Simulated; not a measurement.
# ZnCAs2: the cell at several levels of theory, part 2 of 2

The system is ZnCAs2, ordered on the zincblende lattice (R3m) with 4 atoms a cell, a generated structure that needn't be the ground state.

Plane waves.

### Step 3. Relaxation with r2SCAN

Start: the result of step 2.

input.yaml

```yaml
crystal:
  lattice:
    - [1.8265785903, 1.0545756408, 6.2219700408]
    - [-1.8265785903, 1.0545756408, 6.2219700408]
    - [0.0, -2.1091512817, 6.2219700407]
  atoms:
    - { symbol: Zn, position: [0.9982244331, -0.0017755669, -0.0017755669] }
    - { symbol: C, position: [0.4950305383, 0.4950305383, 0.4950305383] }
    - { symbol: As, position: [0.3901126166, 0.3901126166, 0.3901126166] }
    - { symbol: As, position: [0.8666324121, 0.8666324121, 0.8666324121] }
kpoints:
  mp_grid: { grid: [8, 8, 8] }
hamiltonian:
  xc: r2scan
scf:
  occupations: { method: fermi_dirac, width: 0.02 }
relax:
  f_tol: 0.005
  cell: {}
output:
  write_density: true
  write_potential: true
  elf: true
  volumetric_format: npy
```

Run with:

```sh
> dft run input.yaml --threads 2 --pin off --max-ram 2211MiB --backend cpu --events-out ev --progress --plain --runs-dir out
```

Log:

```text
Warning: RAYON_NUM_THREADS=2 ignored (pool sized by the plan → 2); use --threads N
basis.fft_grid_basis auto: the FFT boxes are laid along the combinations [[1, -1, 0], [0, 1, 0], [0, -1, 1]] of the cell's own vectors, 3.653, 6.570 and 3.653 Å long. The dense box has 27×48×27 points. Along the cell's own vectors, as sized, it would have 48×48×48, 3.16 times as many. Of the 6 symmetry operations that the crystal satisfies within crystal.symmetry.tolerance (time reversal apart; of a slab, those that keep its plane) the dense box along the cell's own vectors carries 6, and the one as laid loses 4 of those. basis.fft_grid_basis: typed keeps the cell's own vectors: state it where this run's energies or levels are differenced outside the engine with another run's, or held beside a run that keeps those vectors. Those combinations have planes normal to reciprocal vector 3, as the cell's own vectors have. Each planar average written beside output.write_density, output.write_potential has a row for each plane of the box: 27. The volumetric files lie along those combinations, not along the cell's own vectors: a cube or XSF file states them, and fields.json those of NumPy files.
Engine: dft, aarch64-unknown-linux-gnu
Pseudopotentials: kind: paw
Pseudopotential: Zn, paw, valence charge 12, recommended cutoff 500 eV (meta_gga), Zn.paw
Pseudopotential: C, paw, valence charge 4, recommended cutoff 500 eV (meta_gga), C.paw
Pseudopotential: As, paw, valence charge 15, recommended cutoff 500 eV (meta_gga), As.paw
Functional definition: r2SCAN
  parameter k0 = 0.174
  parameter k1 = 0.065
  parameter a1 = 4.9479
  exchange = r2scan_x(k0 = k0, k1 = k1, a1 = a1)
  correlation = r2scan_c
Crystal: 4 atoms, lattice volume = 71.911 Å³
Basis set: ecut = 500 eV, 1823 PW (Γ), FFT grids on a1−a2, a2, −a2+a3, exchange–correlation on 108×192×108 points (64 copies of the dense FFT grid, shifted against one another)
Bands: 28, of which v1, the nominal top of the filled ones, is band 23 counted from 1 (22 counted from 0)
Symmetry: 6 space group operations
Space group: R3m (ITA 160), of the structure as read, at distance tolerance 4.2e-5 Å
k-points: 65 of 512 (time reversal used)
Non-local potential: Zn, projectors of the file, l = 0: 2, l = 1: 2, l = 2: 3, l = 3: 1
Non-local potential: C, projectors of the file, l = 0: 2, l = 1: 2, l = 2: 1
Non-local potential: As, projectors of the file, l = 0: 2, l = 1: 2, l = 2: 3, l = 3: 1
PAW form: soft (Blöchl's): semilocal exchange-correlation on the pseudo side does not see the compensation charge
PAW frozen core: Zn, regenerated for the run's functional (the file was generated under x = pbe(κ = 0.804, μ = 0.2195149727645171), c = pbe(β = 0.06672455060314922))
PAW frozen core: C, regenerated for the run's functional (the file was generated under x = pbe(κ = 0.804, μ = 0.2195149727645171), c = pbe(β = 0.06672455060314922))
PAW frozen core: As, regenerated for the run's functional (the file was generated under x = pbe(κ = 0.804, μ = 0.2195149727645171), c = pbe(β = 0.06672455060314922))
PAW one-centre angular grid: Zn, 590 points (default); XC on 261 of its mesh's 2673 points in the sphere
PAW one-centre angular grid: C, 302 points (default); XC on 239 of its mesh's 2573 points in the sphere
PAW one-centre angular grid: As, 590 points (default); XC on 160 Gauss nodes
Initial density: superposition of atomic densities (neutral atoms: chi_scale 0, normalization atom), corrected by the library's trained network
Initial wavefunctions: pseudopotential atomic-orbital guess
Functional: x = r2scan, c = r2scan; τ floored in thin density (d = 2e-4 eV/Å³)
SCF iter   1: F=—  HF=-13303.706319 eV  |F-HF|=—  |Δ(HF+E_count)|=         —  Δρ=1.28e-2  dr2=1.14e-1  dr2_τ=2.78e-2  ethr=1.77e-3  ⟨swp⟩=6.0  Hψ=7992  notcnv=0
preconditioner: auto → LDOS  [metal: Δε(μ)=0.038 eV  Ē_g=10.523 eV  σ=0.020 eV  W_gap=0.41  n_scr=22 (ndim 8)  ℏωp=22.3 eV  f_vac=0.024  D(μ)=1.27/eV (n_scr^D=2)  β→1.0]
SCF iter   2: F=—  HF=-13303.767098 eV  |F-HF|=—  |Δ(HF+E_count)|=   6.08e-2  Δρ=1.63e-2  dr2=1.62e-1  dr2_τ=4.51e-3  ethr=2.48e-4  ⟨swp⟩=3.0  Hψ=4393  notcnv=0  defer=35
SCF iter   3: F=—  HF=-13303.708099 eV  |F-HF|=—  |Δ(HF+E_count)|=   5.90e-2  Δρ=3.19e-3  dr2=8.33e-3  dr2_τ=6.12e-5  ethr=2.48e-4  ⟨swp⟩=2.2  Hψ=3285  notcnv=0  defer=34
SCF iter   4: F=—  HF=-13303.705185 eV  |F-HF|=—  |Δ(HF+E_count)|=   2.91e-3  Δρ=7.56e-4  dr2=6.58e-4  dr2_τ=2.15e-5  ethr=1.81e-5  ⟨swp⟩=2.6  Hψ=3309  notcnv=0  defer=34
SCF iter   5: F=—  HF=-13303.705031 eV  |F-HF|=—  |Δ(HF+E_count)|=   1.54e-4  Δρ=1.48e-4  dr2=1.15e-5  dr2_τ=2.76e-7  ethr=1.43e-6  ⟨swp⟩=2.0  Hψ=2618  notcnv=0  defer=34
SCF iter   6: F=—  HF=-13303.705035 eV  |F-HF|=—  |Δ(HF+E_count)|=   3.73e-6  Δρ=6.39e-5  dr2=2.61e-6  dr2_τ=4.15e-8  ethr=2.49e-8  ⟨swp⟩=2.0  Hψ=3280  notcnv=0  defer=34
SCF iter   7: F=—  HF=-13303.705036 eV  |F-HF|=—  |Δ(HF+E_count)|=   7.31e-7  Δρ=1.22e-5  dr2=1.74e-7  dr2_τ=8.14e-9  ethr=5.66e-9  ⟨swp⟩=2.0  Hψ=3280  notcnv=0  defer=34
SCF iter   8: F=-13303.705036 eV  HF=-13303.705036 eV  |F-HF|=7.02e-10  |Δ(HF+E_count)|=   2.90e-8  Δρ=3.51e-6  dr2=1.44e-8  dr2_τ=2.58e-10  ethr=2.17e-10  ⟨swp⟩=8.1  Hψ=11215  notcnv=0
SCF 1 converged in 8 iterations: F = -13303.705036 eV  dr2 = 1.44e-8
relax step   1: F+E_penalty+E_count = -13303.70503587 eV  Δ(F+E_penalty+E_count) = +0.000e0 eV  max|allowed force component| = 1.772e-1 eV/Å  Δτ_max = 0.0000 Å  P = -2.592 GPa  Ω = 71.911 Å³  (8 SCF iters, dr2 threshold 1.00e-7 eV, accepted)
Crystal: 4 atoms, lattice volume = 70.380 Å³
Basis set: ecut = 500 eV, 1775 PW (Γ), FFT grids on a1−a2, a2, −a2+a3, exchange–correlation on 108×192×108 points (64 copies of the dense FFT grid, shifted against one another)
Initial density: handed on by an earlier stage of this run
Initial wavefunctions: those handed on with the density
iter 1 solved again at ethr=2.01e-5 eV; its pass at ethr=3.10e-3 eV (dr2=9.22e-3 eV) is discarded
SCF iter   1: F=—  HF=-13303.719746 eV  |F-HF|=—  |Δ(HF+E_count)|=         —  Δρ=2.22e-3  dr2=9.23e-3  dr2_τ=2.57e-3  ethr=2.01e-5  ⟨swp⟩=2.0  Hψ=9235  notcnv=0
preconditioner: auto → LDOS  [metal: Δε(μ)=0.008 eV  Ē_g=10.495 eV  σ=0.020 eV  W_gap=0.10  n_scr=22 (ndim 8)  ℏωp=22.6 eV  f_vac=0.022  D(μ)=1.42/eV (n_scr^D=2)  β→1.0]
SCF iter   2: F=—  HF=-13303.725368 eV  |F-HF|=—  |Δ(HF+E_count)|=   5.62e-3  Δρ=1.59e-3  dr2=1.17e-3  dr2_τ=2.59e-5  ethr=2.01e-5  ⟨swp⟩=2.8  Hψ=2910  notcnv=0
SCF iter   3: F=—  HF=-13303.725357 eV  |F-HF|=—  |Δ(HF+E_count)|=   1.09e-5  Δρ=1.37e-3  dr2=7.86e-4  dr2_τ=6.20e-6  ethr=2.54e-6  ⟨swp⟩=2.0  Hψ=2921  notcnv=0
SCF iter   4: F=—  HF=-13303.724977 eV  |F-HF|=—  |Δ(HF+E_count)|=   3.80e-4  Δρ=3.39e-4  dr2=6.57e-5  dr2_τ=3.92e-7  ethr=1.71e-6  ⟨swp⟩=2.0  Hψ=2760  notcnv=0
SCF iter   5: F=—  HF=-13303.724950 eV  |F-HF|=—  |Δ(HF+E_count)|=   2.62e-5  Δρ=9.18e-5  dr2=5.95e-6  dr2_τ=6.50e-8  ethr=1.43e-7  ⟨swp⟩=2.0  Hψ=2547  notcnv=0
SCF iter   6: F=-13303.724949 eV  HF=-13303.724949 eV  |F-HF|=1.10e-7  |Δ(HF+E_count)|=   1.38e-6  Δρ=1.92e-5  dr2=3.36e-7  dr2_τ=3.02e-8  ethr=8.70e-10  ⟨swp⟩=7.2  Hψ=12723  notcnv=0
SCF 2 converged in 6 iterations: F = -13303.724949 eV  dr2 = 3.36e-7
relax step   2: F+E_penalty+E_count = -13303.72494899 eV  Δ(F+E_penalty+E_count) = -1.991e-2 eV  max|allowed force component| = 1.029e-1 eV/Å  Δτ_max = 0.0105 Å  P = -0.816 GPa  Ω = 70.380 Å³  energy of the carried Pulay correction = +2.606e-4 eV  (6 SCF iters, dr2 threshold 4.00e-7 eV, accepted)
Crystal: 4 atoms, lattice volume = 69.697 Å³
Basis set: ecut = 500 eV, 1763 PW (Γ), FFT grids on a1−a2, a2, −a2+a3, exchange–correlation on 108×192×108 points (64 copies of the dense FFT grid, shifted against one another)
iter 1 solved again at ethr=6.11e-6 eV; its pass at ethr=3.10e-3 eV (dr2=2.81e-3 eV) is discarded
SCF iter   1: F=—  HF=-13303.725841 eV  |F-HF|=—  |Δ(HF+E_count)|=         —  Δρ=1.37e-3  dr2=2.80e-3  dr2_τ=1.36e-3  ethr=6.11e-6  ⟨swp⟩=2.0  Hψ=9238  notcnv=0
preconditioner: auto → LDOS  [metal: Δε(μ)=0.011 eV  Ē_g=10.551 eV  σ=0.020 eV  W_gap=0.14  n_scr=22 (ndim 8)  ℏωp=22.7 eV  f_vac=0.022  D(μ)=1.43/eV (n_scr^D=2)  β→1.0]
SCF iter   2: F=—  HF=-13303.727778 eV  |F-HF|=—  |Δ(HF+E_count)|=   1.94e-3  Δρ=9.26e-4  dr2=3.39e-4  dr2_τ=8.61e-6  ethr=6.08e-6  ⟨swp⟩=2.1  Hψ=2910  notcnv=0
SCF iter   3: F=—  HF=-13303.727793 eV  |F-HF|=—  |Δ(HF+E_count)|=   1.52e-5  Δρ=8.38e-4  dr2=2.86e-4  dr2_τ=1.99e-6  ethr=7.36e-7  ⟨swp⟩=2.0  Hψ=2922  notcnv=0
SCF iter   4: F=—  HF=-13303.727664 eV  |F-HF|=—  |Δ(HF+E_count)|=   1.29e-4  Δρ=2.93e-4  dr2=3.88e-5  dr2_τ=1.59e-7  ethr=6.21e-7  ⟨swp⟩=2.0  Hψ=2174  notcnv=0
SCF iter   5: F=—  HF=-13303.727647 eV  |F-HF|=—  |Δ(HF+E_count)|=   1.68e-5  Δρ=7.77e-5  dr2=2.57e-6  dr2_τ=1.76e-8  ethr=8.43e-8  ⟨swp⟩=2.0  Hψ=2476  notcnv=0
SCF iter   6: F=-13303.727646 eV  HF=-13303.727646 eV  |F-HF|=4.15e-8  |Δ(HF+E_count)|=   1.00e-6  Δρ=1.19e-5  dr2=8.03e-8  dr2_τ=3.91e-9  ethr=8.70e-10  ⟨swp⟩=7.1  Hψ=13213  notcnv=0
SCF 3 converged in 6 iterations: F = -13303.727646 eV  dr2 = 8.03e-8
relax step   3: F+E_penalty+E_count = -13303.72764624 eV  Δ(F+E_penalty+E_count) = -2.697e-3 eV  max|allowed force component| = 7.477e-2 eV/Å  Δτ_max = 0.0094 Å  P = +0.202 GPa  Ω = 69.697 Å³  energy of the carried Pulay correction = +3.787e-4 eV  (6 SCF iters, dr2 threshold 4.00e-7 eV, accepted)
[... 9 lines left out ...]
relax step   4: F+E_penalty+E_count = -13303.72807544 eV  Δ(F+E_penalty+E_count) = -4.292e-4 eV  max|allowed force component| = 1.898e-2 eV/Å  Δτ_max = 0.0055 Å  P = +0.085 GPa  Ω = 69.785 Å³  energy of the carried Pulay correction = +3.635e-4 eV  (5 SCF iters, dr2 threshold 4.00e-7 eV, accepted)
[... 9 lines left out ...]
relax step   5: F+E_penalty+E_count = -13303.72810780 eV  Δ(F+E_penalty+E_count) = -3.236e-5 eV  max|allowed force component| = 8.181e-3 eV/Å  Δτ_max = 0.0014 Å  P = +0.040 GPa  Ω = 69.830 Å³  energy of the carried Pulay correction = +3.556e-4 eV  (5 SCF iters, dr2 threshold 3.19e-8 eV, accepted)
[... 9 lines left out ...]
relax step   6: F+E_penalty+E_count = -13303.72811844 eV  Δ(F+E_penalty+E_count) = -1.064e-5 eV  max|allowed force component| = 2.432e-3 eV/Å  Δτ_max = 0.0006 Å  P = +0.000 GPa  Ω = 69.877 Å³  energy of the carried Pulay correction = +3.476e-4 eV  (5 SCF iters, dr2 threshold 1.49e-8 eV, accepted)
Initial wavefunctions: pseudopotential atomic-orbital guess (no wavefunctions were taken with the density)
iter 1 solved again at ethr=5.64e-8 eV; its pass at ethr=3.10e-3 eV (dr2=2.59e-5 eV) is discarded
SCF iter   1: F=—  HF=-13303.727799 eV  |F-HF|=—  |Δ(HF+E_count)|=         —  Δρ=2.44e-5  dr2=8.13e-8  dr2_τ=1.11e-7  ethr=5.64e-8  ⟨swp⟩=3.0  Hψ=11965  notcnv=0
preconditioner: auto → LDOS  [metal: Δε(μ)=0.007 eV  Ē_g=10.527 eV  σ=0.020 eV  W_gap=0.08  n_scr=22 (ndim 8)  ℏωp=22.7 eV  f_vac=0.024  D(μ)=1.50/eV (n_scr^D=2)  β→1.0]
SCF iter   2: F=—  HF=-13303.727797 eV  |F-HF|=—  |Δ(HF+E_count)|=   2.39e-6  Δρ=3.38e-5  dr2=5.51e-7  dr2_τ=2.73e-9  ethr=1.77e-10  ⟨swp⟩=2.8  Hψ=3467  notcnv=0
SCF iter   3: F=—  HF=-13303.727797 eV  |F-HF|=—  |Δ(HF+E_count)|=   1.79e-7  Δρ=2.20e-5  dr2=1.86e-7  dr2_τ=1.20e-9  ethr=1.77e-10  ⟨swp⟩=3.0  Hψ=3567  notcnv=0
SCF iter   4: F=—  HF=-13303.727797 eV  |F-HF|=—  |Δ(HF+E_count)|=   8.54e-8  Δρ=5.98e-6  dr2=1.58e-8  dr2_τ=7.02e-11  ethr=1.77e-10  ⟨swp⟩=2.0  Hψ=2499  notcnv=0
SCF iter   5: F=—  HF=-13303.727797 eV  |F-HF|=—  |Δ(HF+E_count)|=   6.17e-9  Δρ=1.40e-6  dr2=9.24e-10  dr2_τ=2.69e-11  ethr=3.44e-11  ⟨swp⟩=2.0  Hψ=2505  notcnv=0
SCF iter   6: F=-13303.727797 eV  HF=-13303.727797 eV  |F-HF|=2.18e-11  |Δ(HF+E_count)|=  3.53e-10  Δρ=2.34e-7  dr2=2.28e-11  dr2_τ=2.96e-13  ethr=1.00e-12  ⟨swp⟩=5.0  Hψ=9422  notcnv=0
SCF 7 converged in 6 iterations: F = -13303.727797 eV  dr2 = 2.28e-11
relax step   7: F+E_penalty+E_count = -13303.72779652 eV  Δ(F+E_penalty+E_count) = +3.219e-4 eV  max|allowed force component| = 2.499e-3 eV/Å  Δτ_max = 0.0000 Å  P = -0.003 GPa  Ω = 69.877 Å³  stress off target by 5.66e-3 GPa  SCF on the basis re-selected at this cell (its energy is not comparable with the rows above)  (6 SCF iters)
basis re-selected at this cell: Δ(F+E_penalty+E_count) = +3.219e-4 eV, ΔP = -0.004 GPa vs the last step (what re-selecting the basis moved, of the pressure what is left beyond the Pulay correction that the steps carried, after the strain that the cell walked since its last selection, with what the two solves' SCF thresholds leave and, on support functions, any second-order correction that the steps lacked; it is no measure of the basis error at this ecutwfc). This SCF's stress stands 5.66e-3 GPa from its target on what of the cell is left free (relax.cell.stress_tol is 5.00e-2 GPa) and its largest allowed force component is 2.50e-3 eV/Å (relax.f_tol is 5.00e-3 eV/Å): within both
SCF converged after 6 iterations
Free energy (F): -13303.727797 eV
Harris-Foulkes:  -13303.727797 eV  (|F-HF|=2.18e-11)
Internal energy: -13303.725890 eV  (E = F + TS)
E sigma→0 (E₀):  -13303.726843 eV
Entropy (-TS):   -0.001906 eV (-0.477 meV/atom)
Fermi energy:    9.605938 eV
--- Per-component energies (eV) ---
  E_band       = -483.921771
  E_kinetic    = 418.945523
  E_local      = -5438.347340  (includes V_loc(G=0)·N_el)
  E_nonlocal   = -699.585582
  E_hartree    = 2737.129705
  E_xc         = -318.868341
  E_vxc        = -287.035739  (∫ρ·V_xc dr)
  E_paw        = -5640.667431  (= ΣΔE_a)
  E_vpaw       = 32.297648  (= ΣTr[D̂ρ^β])
  E_aug_tail   = -0.000064  (compensation charges beyond the density's cutoff)
  E_vtau       = 15.544578  (kinetic-family band-sum trace: ∫τ·v_τ [+ j·A + Jᵃ·Aᵃ] dr)
  E_ewald      = -4359.210151
  E_core_change = -3.122208  (= ΣΔE_core)
  E_smearing   = -0.001906  (= −TS)
  E_closure    = -0.000000  (closes the sum)
  Σ components = -13303.727797   (vs F -13303.727797, Δ=0.00e0)
--- Forces (eV/Å), atoms counted from 1 ---
  atom   1  Zn     0.00000000     0.00000000    -0.00024096
  atom   2  C      0.00000000    -0.00000000     0.00249976
  atom   3  As     0.00000000     0.00000000    -0.00197814
  atom   4  As    -0.00000000     0.00000000    -0.00027612
  max |Σ_I F_I| component: 4.53e-6 eV/Å
--- Stress (GPa, compression-positive) ---
       -0.005662       0.000000       0.000000
        0.000000      -0.005662      -0.000000
        0.000000      -0.000000       0.001614
  P = ⅓ Tr σ = -0.0032 GPa (-0.032 kbar)
--- Band table (eV; the first three rows and the last of 65) ---
  k-point 0: bands = ["-28.0596", "-28.0596", "-27.9600", "-27.9600", "-27.9392", "-26.7608", "-26.7207", "-26.7207", "-26.6647", "-26.6647", "-6.5240", "-2.9763", "0.3608", "1.6590", "1.6590", "1.7844", "1.9624", "1.9624", "6.2541", "6.2541", "7.4484", "8.2488", "10.8234", "10.8234", "11.9870", "11.9870", "12.4303", "14.5787"]
  k-point 1: bands = ["-28.0597", "-28.0589", "-27.9603", "-27.9601", "-27.9387", "-26.7604", "-26.7209", "-26.7207", "-26.6647", "-26.6640", "-6.3391", "-2.8520", "0.3927", "1.6615", "1.6790", "1.8009", "1.9617", "1.9631", "4.8856", "5.9996", "7.7107", "8.7761", "9.7333", "10.3372", "11.7745", "12.5127", "12.6666", "15.2250"]
  k-point 2: bands = ["-28.0598", "-28.0569", "-27.9610", "-27.9603", "-27.9376", "-26.7595", "-26.7216", "-26.7208", "-26.6647", "-26.6622", "-5.8085", "-2.5593", "0.2387", "1.6720", "1.7170", "1.8380", "1.9769", "2.0074", "3.6729", "5.4954", "6.5716", "7.6422", "9.4973", "9.7994", "12.1361", "13.3266", "13.5504", "14.7559"]
  k-point 64: bands = ["-28.0596", "-28.0596", "-27.9600", "-27.9600", "-27.9392", "-26.7608", "-26.7207", "-26.7207", "-26.6647", "-26.6647", "-6.3828", "-3.6170", "0.9766", "1.6542", "1.6542", "1.9631", "1.9631", "3.1450", "4.9157", "6.3191", "6.3191", "8.2131", "10.2741", "10.2741", "12.5801", "12.5801", "13.0747", "15.7239"]
--- Relaxed structure (6 steps of the walk, 6 accepted, 1 SCFs on fresh bases) ---
  F+E_penalty+E_count = -13303.72779652 eV   max|allowed force component| = 2.499e-3 eV/Å   (the final SCF, on the basis selected at the relaxed cell)
  cell:  # Å, volume = 69.8766 Å³
    - [1.8147197303536478, 1.0477289247101915, 6.125226305566238]
    - [-1.8147197303536478, 1.0477289247101915, 6.125226305566238]
    - [-1.1639738637868986e-34, -2.0954578497600194, 6.125226305508144]
  atoms:
    - { symbol: Zn, position: [0.9991078489842273, -0.0008921510157725576, -0.0008921510157727797] }
    - { symbol: C, position: [0.49470884527421644, 0.49470884527421644, 0.4947088452742165] }
    - { symbol: As, position: [0.38888804708129227, 0.38888804708129227, 0.38888804708129227] }
    - { symbol: As, position: [0.8672952587602636, 0.8672952587602636, 0.8672952587602636] }
```

Wall time 95 s (2 threads of Arm Neoverse V1, shared host); peak memory 0.56 GiB.

Ionic steps:

| step | energy change (meV/atom) | largest force (eV/Å) | pressure (GPa) | volume (Å³/atom) |
| --- | --- | --- | --- | --- |
| 1 | 0.0 | 0.1772 | -2.59 | 17.978 |
| 2 | -5.0 | 0.1029 | -0.82 | 17.595 |
| 3 | -5.7 | 0.0748 | 0.20 | 17.424 |
| 4 | -5.8 | 0.0190 | 0.08 | 17.446 |
| 5 | -5.8 | 0.0082 | 0.04 | 17.458 |
| 6 | -5.8 | 0.0024 | 0.00 | 17.469 |
| 7 | -5.7 | 0.0025 | 0.00 | 17.469 |

Step 7 solves the same cell on a plane-wave basis chosen anew, so the energy can jump there without a move.

The table lists every geometry solved, with passes on a fresh basis, whose energies don't compare exactly with the rows above.

|  | before | after | change |
| --- | --- | --- | --- |
| a (Å) | 3.653 | 3.629 | -0.65 % |
| c (Å) | 18.666 | 18.376 | -1.55 % |
| volume (Å³/atom) | 17.978 | 17.469 | -2.83 % |
| shortest distance (Å) | 1.958 | 1.945 | -0.71 % |
| space group | R3m | R3m | same |

The maps below are laid out on this run's own conventional cell (a, b, c = 3.629, 3.629, 18.376 Å).

Density in a lattice plane of the grid's cell (edges 3.63 and 18.38 Å, at 0.000 of the third edge), which holds Zn and C and As.

Ten even steps from ' ' (0.02 e/Å³) to '@' (45.69 e/Å³):
```
            
            
--          
            
            
            
            
            
            
            
            
++          
            
            
            
            
            
            
            
@@          
```
Columns run along the first of these edges and rows up along the second, over one cell in 6 and 20 even steps from the bottom left corner. Atoms in the plane (fractional): Zn at (0.00, 1.00), C at (1.00, 0.49), As at (1.00, 0.39), As at (0.00, 0.87).

ELF in the same plane.

Ten even steps from ' ' (0.00) to '@' (0.86):
```
::--::  ::--
**##==  ==##
::****++****
**--::--::--
  ..++**++..
  ::######::
  ..::::::..
    ::==::  
**====++====
  %%**++**%%
@@##..  ..##
..++##::##++
**##++::++##
....::::::..
    --++--  
  ..++##++..
    ==**==  
  ..::--::..
::--######--
    --++--  
```
Columns run along the first of these edges and rows up along the second, over one cell in 6 and 20 even steps from the bottom left corner. Atoms in the plane (fractional): Zn at (0.00, 1.00), C at (1.00, 0.49), As at (1.00, 0.39), As at (0.00, 0.87).

Both are smooth fields of the valence electrons: close to the nuclei they are not physical.

The highest ELF values outside the cores: 0.89 on the C–As line, 0.7 Å from C; 0.81 on the As–Zn line, 0.9 Å from As; 0.66 beside As, off the lines to its neighbours, 0.8 Å from As.

### Step 4. The cells side by side

This closing draws on all 2 parts.

```
 level  a (Å)   c (Å)  volume (Å³/atom)  space group  SCF geometries
   PBE  3.653  18.666            17.978          R3m              11
r2SCAN  3.629  18.376            17.469          R3m               7
```

In words: The first relaxation changed the volume by +19.2 % from the start. r2SCAN gives the smallest cell and PBE the largest; they differ by 2.9 % in volume, a mean of 1.0 % in length.
